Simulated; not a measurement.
# YbHf: from a guess to a relaxed structure, part 2 of 2

Where does this trial cell of YbHf go when cell and atoms are let free?

DFT PBE, scalar-relativistic, plane waves, PAW.

## Step 5: Full relaxation

The end of the coarse run is made exact in the group found at a tolerance of 0.06 Å and reduced to its primitive cell.

File input.yaml:

```yaml
crystal:
  lattice:
    - [3.7276302422, 0.0, 0.0]
    - [0.0, 3.7276302422, 0.0]
    - [0.0, 0.0, 3.7276302422]
  atoms:
    - { symbol: Yb, position: [0.0, 0.0, 0.0] }
    - { symbol: Hf, position: [0.5, 0.5, 0.5] }
basis:
  ecutwfc: 420
kpoints:
  mp_grid: { grid: [16, 16, 16] }
hamiltonian:
  xc: pbe
scf:
  occupations: { method: gaussian, width: 0.1 }
output:
  forces: true
  stress: true
  eigenvalues: true
  write_density: true
  write_potential: true
  elf: true
  volumetric_format: npy
relax:
  adjacent_minimum: "off"
  f_tol: 0.01
  max_steps: 80
  cell: { stress_tol: 0.05 }
```

On the command line:

```
dft run input.yaml --threads 1 --pin off --max-ram 2560MiB --backend cpu --events-out ev --progress --plain --runs-dir out
```

The program printed (excerpt; [...] marks lines left out):

```text
Warning: RAYON_NUM_THREADS=1 ignored (pool sized by the plan → 1); use --threads N
[...]
Pseudopotentials: kind: paw
Pseudopotential: Yb, paw, valence charge 24, recommended cutoff 420 eV (normal), Yb.paw
Pseudopotential: Hf, paw, valence charge 26, recommended cutoff 420 eV (normal), Hf.paw
Functional definition: PBE
[...]
Crystal: 2 atoms, lattice volume = 51.796 Å³
Basis set: ecut = 420 eV, 1021 PW (Γ), exchange–correlation on 50×50×50 points (8 copies of the dense FFT grid, shifted against one another)
Bands: 30, of which v1, the nominal top of the filled ones, is band 25 counted from 1 (24 counted from 0)
Symmetry: 48 space group operations
Space group: Pm-3m (ITA 221), of the structure as read, at distance tolerance 3.7e-5 Å
k-points: 165 of 4096
[...]
SCF iter   1: F=—  HF=-29515.490965 eV  |F-HF|=—  |Δ(HF+E_count)|=         —  Δρ=1.11e-2  dr2=1.27e-1  ethr=1.77e-3  ⟨swp⟩=5.4  Hψ=18515  notcnv=0
[...]
Fermi energy:    16.015670 eV
[...]
--- Forces (eV/Å), atoms counted from 1 ---
  atom   1  Yb    -0.00000000     0.00000000    -0.00000000
  atom   2  Hf     0.00000000    -0.00000000    -0.00000000
[...]
--- Stress (GPa, compression-positive) ---
       -0.033721       0.000000      -0.000000
        0.000000      -0.033721       0.000000
       -0.000000       0.000000      -0.033721
  P = ⅓ Tr σ = -0.0337 GPa (-0.337 kbar)
--- Band table (eV; the first three rows and the last of 165) ---
[...]
--- Relaxed structure (2 steps of the walk, 2 accepted, 1 SCFs on fresh bases) ---
  F+E_penalty+E_count = -29515.47164004 eV   max|allowed force component| = 3.024e-30 eV/Å   (the final SCF, on the basis selected at the relaxed cell)
  cell:  # Å, volume = 51.9740 Å³
    - [3.7318890755833767, 2.9089566868348873e-35, 8.024708101613482e-35]
    - [-3.5108097944558985e-35, 3.7318890755833767, 0.0]
    - [8.827178911774831e-35, 0.0, 3.7318890755833767]
  atoms:
    - { symbol: Yb, position: [0.0, 6.727387425299426e-37, 1.345477485059885e-37] }
    - { symbol: Hf, position: [0.5, 0.5, 0.5] }
```

Run time: 51 s. Hardware: 1 thread of Arm Neoverse V2, shared host; peak memory 0.5 GiB.

The steps of the relaxation:

```
step  E - E(step 1) (eV/cell)  largest force component (eV/Å)  pressure (GPa)  volume (Å³)
   1                   0.0000                          0.0000            0.15        51.80
   2                   0.0000                          0.0000           -0.03        51.97
   3                  -0.0001                          0.0000           -0.03        51.97
```

Step 1 is the start. Step 3 repeats the geometry before it on a plane-wave basis chosen anew for that cell, so its energy need not be comparable with the rows above.

|  | before | after | change |
| --- | --- | --- | --- |
| a (Å) | 3.728 | 3.732 | +0.1 % |
| b (Å) | 3.728 | 3.732 | +0.1 % |
| c (Å) | 3.728 | 3.732 | +0.1 % |
| volume (Å³/atom) | 25.90 | 25.99 | +0.3 % |
| shortest distance (Å) | 3.228 | 3.232 | +0.1 % |
| space group (0.01 Å) | Pm-3m | Pm-3m | same |

Forces and stress were held to the start's 48 operations: a distortion of lower symmetry was not tested.

Density in a lattice plane of the grid's cell (edges 3.73 and 3.73 Å, at 0.000 of the third edge), which holds Yb.

Ten even steps from ' ' (0.11 e/Å³) to '@' (40.88 e/Å³):
```
%%##==::..                              ..::==##
====::..                                  ..::==
::....                                      ....
                                                
                                                
                                                
                                                
                                                
                                                
                                                
                                                
                                                
                                                
                                                
                                                
                                                
::....                                      ....
====::..                                  ..::==
%%##==::..                              ..::==##
@@%%++--..                              ..--++%%
```
Columns run along the first of these edges and rows up along the second, over one cell in 24 and 20 even steps from the bottom left corner. Atoms in the plane (fractional): Yb at (0.00, 0.00).

ELF in the same plane.

Ten even steps from '0' (0.11) to '9' (0.80):
```
899997410012321001479999
999986310013331001368999
999864100024442000146899
887531000135553100013578
443210001355655310001234
110000013456665431000001
000001234566666543210000
000123456666666665432100
222345566666666666554322
233445666766666766654433
222345566666666666554322
000123456666666665432100
000001234566666543210000
110000013456665431000001
443210001355655310001234
887531000135553100013578
999864100024442000146899
999986310013331001368999
899997410012321001479999
789998410012221001489998
```
Columns run along the first of these edges and rows up along the second, over one cell in 24 and 20 even steps from the bottom left corner. Atoms in the plane (fractional): Yb at (0.00, 0.00).

Both are smooth fields of the valence electrons: close to the nuclei they are not physical.

The highest ELF values outside the cores: 0.60 between the atoms, 1.9 Å from Hf.

## Step 6: Changing settings: ecutwfc 58.8 Ry, n_extra_bands 32

Edit input.yaml of step 5 so:

```diff
@@ -9,3 +9,3 @@
 basis:
-  ecutwfc: 420
+  ecutwfc: "58.8 Ry"
 kpoints:
@@ -16,10 +16,7 @@
   occupations: { method: gaussian, width: 0.1 }
+  n_extra_bands: 32
 output:
   forces: true
+  eigenvalues: true
   stress: true
-  eigenvalues: true
-  write_density: true
-  write_potential: true
-  elf: true
-  volumetric_format: npy
 relax:
```

On the command line:

```
dft run input.yaml --threads 1 --pin off --max-ram 2560MiB --backend cpu --events-out ev --progress --plain --runs-dir out
```

The program printed (excerpt; [...] marks lines left out):

```text
Warning: RAYON_NUM_THREADS=1 ignored (pool sized by the plan → 1); use --threads N
scf.n_extra_bands = 32 over 25 filled bands (N_el = 50.0): the run solves 57 bands
[...]
[... 4 set-up lines as earlier in the session ...]
[...]
Crystal: 2 atoms, lattice volume = 51.796 Å³
Basis set: ecut = 800.0147556320471 eV, 2601 PW (Γ), exchange–correlation on 72×72×72 points (8 copies of the dense FFT grid, shifted against one another)
Bands: 57, of which v1, the nominal top of the filled ones, is band 25 counted from 1 (24 counted from 0)
[... 2 set-up lines as earlier in the session ...]
k-points: 165 of 4096
[...]
Entropy (-TS):   -0.024857 eV (-12.429 meV/atom)
Fermi energy:    16.014939 eV
[...]
--- Forces (eV/Å), atoms counted from 1 ---
  atom   1  Yb     0.00000000     0.00000000     0.00000000
  atom   2  Hf     0.00000000     0.00000000    -0.00000000
[...]
--- Stress (GPa, compression-positive) ---
       -0.033517       0.000000       0.000000
        0.000000      -0.033517       0.000000
        0.000000       0.000000      -0.033517
  P = ⅓ Tr σ = -0.0335 GPa (-0.335 kbar)
--- Band table (eV; the first three rows and the last of 165) ---
[...]
--- Relaxed structure (2 steps of the walk, 2 accepted, 1 SCFs on fresh bases) ---
  F+E_penalty+E_count = -29515.47364509 eV   max|allowed force component| = 4.404e-30 eV/Å   (the final SCF, on the basis selected at the relaxed cell)
  cell:  # Å, volume = 51.9747 Å³
    - [3.7319067856931576, -2.1064858766735392e-35, 0.0]
    - [-5.015442563508426e-36, 3.7319067856931576, 0.0]
    - [0.0, 0.0, 3.7319067856931576]
  atoms:
    - { symbol: Yb, position: [-8.611055904383265e-36, 1.3454774850598849e-37, 1.345477485059885e-37] }
    - { symbol: Hf, position: [0.5, 0.5, 0.5] }
```

Wall time 2.9 min (1 thread of Arm Neoverse V2, shared host); peak memory 1.1 GiB.

| run | ending | energy change | pressure (GPa) | gap (eV) | force (eV/Å) | cycles | time |
| --- | --- | --- | --- | --- | --- | --- | --- |
| step 5 | converged | 0 | 0.0 | 0.00 | 0.00 | - | 51 s |
| variant | converged | -1.0 meV/atom | 0.0 | 0.00 | 0.00 | - | 2.9 min |

Changing the cutoff and band count moves the energy by -1.0 meV/atom. More plane waves (800.015 against 420 eV) lower the energy, so the reference carries about that much basis error.

## Step 7: Summary of results

This closing draws on all 2 parts. Changes of volume or cell count from the first structure of part 1.

| quantity | value |
| --- | --- |
| symmetry at the end (tolerance 0.05 Å) | space group Pm-3m (No. 221) |
| conventional cell | a = 3.732 Å, b = 3.732 Å, c = 3.732 Å, α = 90.00°, β = 90.00°, γ = 90.00° |
| volume | 25.99 Å³/atom |
| energy over the elements | +0.46 eV/atom |
| gap on the mesh | none (metal) |

The space group Pm-3m (No. 221) is kept, and the volume per atom grows by 19.6 % from the first guess. With a positive formation energy it can't be a ground state. No finished test with a distortion of lower symmetry is shown, so the end may be a saddle point. The runs treat Hf, Yb without spin-orbit coupling. Where the f shell of Ce or Yb is open, it has no Hubbard U here, which places its levels poorly. Other magnetic orders were not searched.
